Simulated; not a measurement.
**CH3BF2S (methylthiodifluoroborane): RPA@PBE/def2-SVP**

Aim: the vertical singlet–triplet gap of CH3BF2S (methylthiodifluoroborane) at RPA@PBE/def2-SVP, from 2 runs. 

The results are computed with an electronic-structure code.

112 further runs of the same task are left out: 112 set aside as unsound or not needed. Runs told in other sessions of the task aren't counted.

### Step 1. The molecule

CH3BF2S has 8 atoms, charge 0, and is taken as a singlet. As SMILES, `CSB(F)F`. Geometry: relaxed at PBE0-D4/def2-TZVP.

Bond lengths: C1–S2 1.812 Å, S2–B3 1.791 Å, B3–F4 1.320 Å, B3–F5 1.323 Å, C1–H6 1.088 Å, C1–H7 1.089 Å, C1–H8 1.088 Å. Angles: C1–S2–B3 101.2°, S2–B3–F4 119.6°, S2–B3–F5 122.5°, F4–B3–F5 117.9°, S2–C1–H6 110.8°, S2–C1–H7 106.5°, S2–C1–H8 110.8°, H6–C1–H7 109.3°, H6–C1–H8 110.0°, H7–C1–H8 109.3°.

### Step 2. The energy at RPA@PBE/def2-SVP

File run.yaml:

```yaml
crystal:
  periodic: [false, false, false]
  atoms:
    - {symbol: C, position_ang: [-0.803300, 0.136900, 0.921900]}
    - {symbol: S, position_ang: [0.719300, -0.779600, 0.569900]}
    - {symbol: B, position_ang: [1.068100, -0.245300, -1.103500]}
    - {symbol: F, position_ang: [2.133800, -0.711800, -1.727700]}
    - {symbol: F, position_ang: [0.295400, 0.609600, -1.753200]}
    - {symbol: H, position_ang: [-0.637500, 1.209000, 0.840300]}
    - {symbol: H, position_ang: [-1.080700, -0.107300, 1.946100]}
    - {symbol: H, position_ang: [-1.603000, -0.168600, 0.250500]}
basis:
  gaussian:
    orbitals: def2-SVP
correlation:
  method: rpa
  frozen_orbitals: {B: 1, C: 1, F: 1, H: 0, S: 5}
hamiltonian:
  xc: pbe
accuracy: high
```

On the command line:

```console
$ dft run run.yaml --threads 1 --pin off --max-ram 2610MiB --events-out events.jsonl --progress --plain --runs-dir runs
```

Standard output:

```text
Warning: RAYON_NUM_THREADS=1 ignored (pool sized by the plan → 1); use --threads N
Functional definition: PBE
  name "PBE"
  parameter kappa = 0.804
  parameter beta = 0.06672455060314922
  exchange = pbe_x(kappa = kappa, mu = beta*pi^2/3)
  correlation = pbe_c(beta = beta)
2007 factors; integrals over basis functions are off by at most 7.5e-9 eV
mean field evaluation 1: about -18008.0432 eV, gradient 5.4e1 eV
mean field evaluation 2: about -18008.0362 eV, gradient 5.4e1 eV
mean field evaluation 4: about -18013.8348 eV, gradient 1.0e1 eV
mean field evaluation 8: about -18014.0641 eV, gradient 2.7e-1 eV
mean field evaluation 16: about -18014.0628 eV, gradient 4.2e-5 eV
mean field -18014.06284621 eV, -662.0045992278 hartree, gradient 5.9e-8 eV, S^2 0.000000; 0 other end points of the search recorded, 0 dependent functions left out
9 core orbitals not correlated: weight in the atoms' cores, before any rotation towards them, 1.000 or more for the frozen orbitals, at most 0.000 for the correlated occupied ones
reference -17972.68451843 eV, -660.4839737292 hartree; 15, 15 occupied and 65, 65 virtual orbitals, 2007 factors
Total energy: -18003.05448342 eV, -661.6000493569 hartree
```

Run time: 11 s. Hardware: 1 thread of Arm Neoverse V1, shared host; peak memory 0.32 GiB.

### Step 3. The triplet at the same level

File molecule.yaml:

```yaml
crystal:
  periodic: [false, false, false]
  atoms:
    - {symbol: C, position_ang: [-0.803300, 0.136900, 0.921900]}
    - {symbol: S, position_ang: [0.719300, -0.779600, 0.569900]}
    - {symbol: B, position_ang: [1.068100, -0.245300, -1.103500]}
    - {symbol: F, position_ang: [2.133800, -0.711800, -1.727700]}
    - {symbol: F, position_ang: [0.295400, 0.609600, -1.753200]}
    - {symbol: H, position_ang: [-0.637500, 1.209000, 0.840300]}
    - {symbol: H, position_ang: [-1.080700, -0.107300, 1.946100]}
    - {symbol: H, position_ang: [-1.603000, -0.168600, 0.250500]}
basis:
  gaussian: {orbitals: def2-SVP}
magnetization: {spin_polarized: true, initial_magnetization: 2}
hamiltonian: {xc: {name: PBE}}
correlation: {method: rpa, frozen_orbitals: {B: 1, C: 1, F: 1, H: 0, S: 5}}
accuracy: high
```

On the command line:

```console
$ dft run molecule.yaml --threads 1 --pin off --max-ram 2610MiB --events-out events.jsonl --progress --plain --runs-dir runs
```

Standard output, shortened:

```text
Warning: RAYON_NUM_THREADS=1 ignored (pool sized by the plan → 1); use --threads N
[... 2 set-up lines as earlier in the session ...]
[...]
2007 factors; integrals over basis functions are off by at most 7.5e-9 eV
[...]
mean field -18008.13845933 eV, -661.7868820258 hartree, gradient 2.2e-8 eV, S^2 2.003163; 7 other end points of the search recorded, 0 dependent functions left out
9 core orbitals not correlated: weight in the atoms' cores, before any rotation towards them, 1.000 or more for the frozen orbitals, at most 0.000 for the correlated occupied ones
reference -17965.93031386 eV, -660.2357612893 hartree; 16, 14 occupied and 64, 66 virtual orbitals, 2007 factors
Total energy: -17996.79972031 eV, -661.3701910524 hartree
```

It took 39 s on 1 thread of Arm Neoverse V1, shared host; peak memory 0.47 GiB.

### Step 4. Outcome

Level: RPA@PBE/def2-SVP, 9 core orbitals frozen.

```
                                        quantity          value
                           singlet: total energy  -661.60005 Eh
       singlet: RPA correlation energy (valence)    -1116.1 mEh
                           triplet: total energy  -661.37019 Eh
       triplet: RPA correlation energy (valence)    -1134.4 mEh
      triplet: ⟨S²⟩ of the reference determinant          2.003
vertical energy of the triplet above the singlet       6.255 eV
```

In words: At this shape the triplet lies 6.25 eV (144 kcal/mol) above the singlet.
